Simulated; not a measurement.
# Si2Br: one candidate of a structure search, part 3 of 3

The task: take a trial cell of Si2Br to zero force and stress.

DFT PBE, scalar-relativistic, plane waves, PAW. Earlier steps stand in the parts before.

## 4. Another rough relaxation

The end of the coarse run is made exact in the group found at a tolerance of 0.06 Å and reduced to its primitive cell, now 3 atoms.

File input.yaml:

```yaml
crystal:
  lattice:
    - [3.5406453722, 0.0, 0.0]
    - [0.0, 3.5406453722, 0.0]
    - [0.0, 0.0, 5.2079951927]
  atoms:
    - { symbol: Si, position: [0.5, 0.0, 0.0] }
    - { symbol: Si, position: [0.0, 0.5, 0.0] }
    - { symbol: Br, position: [0.0, 0.0, 0.5] }
basis:
  ecutwfc: 420
kpoints:
  mp_grid: { grid: [6, 6, 4] }
hamiltonian:
  xc: pbe
scf:
  occupations: { method: gaussian, width: 0.1 }
  lower_state_search: "off"
output:
  forces: true
  stress: true
  eigenvalues: true
relax:
  adjacent_minimum: "off"
  f_tol: 0.04
  max_steps: 70
  cell: { stress_tol: 0.4 }
```

The run is started by

```sh
$ dft run input.yaml --threads 1 --pin off --max-ram 2560MiB --backend cpu --events-out ev --progress --plain --runs-dir out
```

Standard output, cut to the lines that bear on the results:

```text
[...]
relax step   3: F+E_penalty+E_count = -4053.62484547 eV  Δ(F+E_penalty+E_count) = +2.012e-5 eV  max|allowed force component| = 1.315e-31 eV/Å  Δτ_max = 0.0000 Å  P = +0.024 GPa  Ω = 65.057 Å³  stress off target by 1.19e-1 GPa  SCF on the basis re-selected at this cell (its energy is not [...]
SCF converged after 7 iterations
Free energy (F): -4053.624845 eV
[...]
E sigma→0 (E₀):  -4053.621333 eV
[...]
  cell:  # Å, volume = 65.0567 Å³
    - [3.5521942955858794, 8.467355135408851e-35, 0.0]
    - [8.467355135408851e-35, 3.5521942955858794, 0.0]
    - [0.0, 0.0, 5.155828776789862]
  atoms:
    - { symbol: Si, position: [0.5, -2.8330668769530325e-37, 0.0] }
    - { symbol: Si, position: [-4.5329070031248493e-36, 0.5, 0.0] }
    - { symbol: Br, position: [5.66613375390606e-36, 5.666133753906061e-37, 0.5] }
```

Run time: 2.6 s. Hardware: 1 thread of Intel Xeon 6975P-C (Granite Rapids), shared host; peak memory 0.35 GiB.

## 5. Final relaxation

The end of the coarse run is made exact in the group found at a tolerance of 0.06 Å and reduced to its primitive cell.

File input.yaml:

```yaml
crystal:
  lattice:
    - [3.5521942956, 0.0, 0.0]
    - [0.0, 3.5521942956, 0.0]
    - [0.0, 0.0, 5.1558287768]
  atoms:
    - { symbol: Si, position: [0.5, 0.0, 0.0] }
    - { symbol: Si, position: [0.0, 0.5, 0.0] }
    - { symbol: Br, position: [0.0, 0.0, 0.5] }
basis:
  ecutwfc: 420
kpoints:
  mp_grid: { grid: [14, 14, 10] }
hamiltonian:
  xc: pbe
scf:
  occupations: { method: gaussian, width: 0.1 }
output:
  forces: true
  stress: true
  eigenvalues: true
relax:
  adjacent_minimum: "off"
  f_tol: 0.01
  max_steps: 80
  cell: { stress_tol: 0.05 }
```

The run is started by

```sh
$ dft run input.yaml --threads 1 --pin off --max-ram 2560MiB --backend cpu --events-out ev --progress --plain --runs-dir out
```

Standard output, cut to the lines that bear on the results:

```text
Warning: RAYON_NUM_THREADS=1 ignored (pool sized by the plan → 1); use --threads N
[...]
Pseudopotentials: kind: paw
Pseudopotential: Si, paw, valence charge 4, recommended cutoff 420 eV (normal), Si.paw
Pseudopotential: Br, paw, valence charge 7, recommended cutoff 420 eV (normal), Br.paw
Functional definition: PBE
[...]
Crystal: 3 atoms, lattice volume = 65.057 Å³
[...]
  F+E_penalty+E_count = -4053.60901207 eV   max|allowed force component| = 1.210e-29 eV/Å   (the final SCF, on the basis selected at the relaxed cell)
  cell:  # Å, volume = 64.7061 Å³
    - [3.5359028199254774, 8.505044013460071e-35, 0.0]
    - [8.505044013460071e-35, 3.5359028199254774, 0.0]
    - [0.0, 0.0, 5.175411580008366]
  atoms:
    - { symbol: Si, position: [0.49999999999999994, -1.1295423946197784e-35, 0.0] }
    - { symbol: Si, position: [6.720777247987681e-35, 0.49999999999999994, 0.0] }
    - { symbol: Br, position: [-1.32721231367824e-35, 8.189182360993393e-36, 0.5] }
```

It took 20 s on 1 thread of Intel Xeon 6975P-C (Granite Rapids), shared host; peak memory 0.48 GiB.

Relaxation path:

```csv
step,energy from step 1 (eV/cell),largest force component (eV/Å),pressure (GPa),volume (Å³)
1,0.0000,0.0000,-0.37,65.06
2,-0.0015,0.0000,-0.16,64.88
3,-0.0017,0.0000,0.00,64.71
4,-0.0016,0.0000,0.00,64.71
```

Step 1 is the start. Step 4 repeats the geometry before it on a plane-wave basis chosen anew for that cell, so its energy need not be comparable with the rows above.

|  | before | after | change |
| --- | --- | --- | --- |
| a (Å) | 3.552 | 3.536 | -0.5 % |
| b (Å) | 3.552 | 3.536 | -0.5 % |
| c (Å) | 5.156 | 5.175 | +0.4 % |
| volume (Å³/atom) | 21.69 | 21.57 | -0.5 % |
| shortest distance (Å) | 2.512 | 2.500 | -0.5 % |
| space group (0.01 Å) | P4/mmm | P4/mmm | same |

The run keeps the 16 symmetry operations of the start, so it could not have lowered the symmetry.

## 6. Results

What follows sums up all 3 parts. Changes of volume or cell count from the first structure of part 1.

| quantity | value |
| --- | --- |
| symmetry at the end (tolerance 0.05 Å) | space group P4/mmm (No. 123) |
| conventional cell | a = 3.536 Å, b = 3.536 Å, c = 5.175 Å, α = 90.00°, β = 90.00°, γ = 90.00° |
| volume | 21.57 Å³/atom |
| energy over the elements | +0.40 eV/atom |
| gap on the mesh | none (metal) |

What this shows: The symmetry goes from space group I4/mcm (No. 140) to space group P4/mmm (No. 123), and the volume per atom shrinks by 20.7 % from the first guess. The formation energy is positive, so the separate elements lie lower. No finished test with a distortion of lower symmetry is shown, so the end may be a saddle point. The final runs have no spin polarisation, so no magnetic state was tried and one may lie lower.
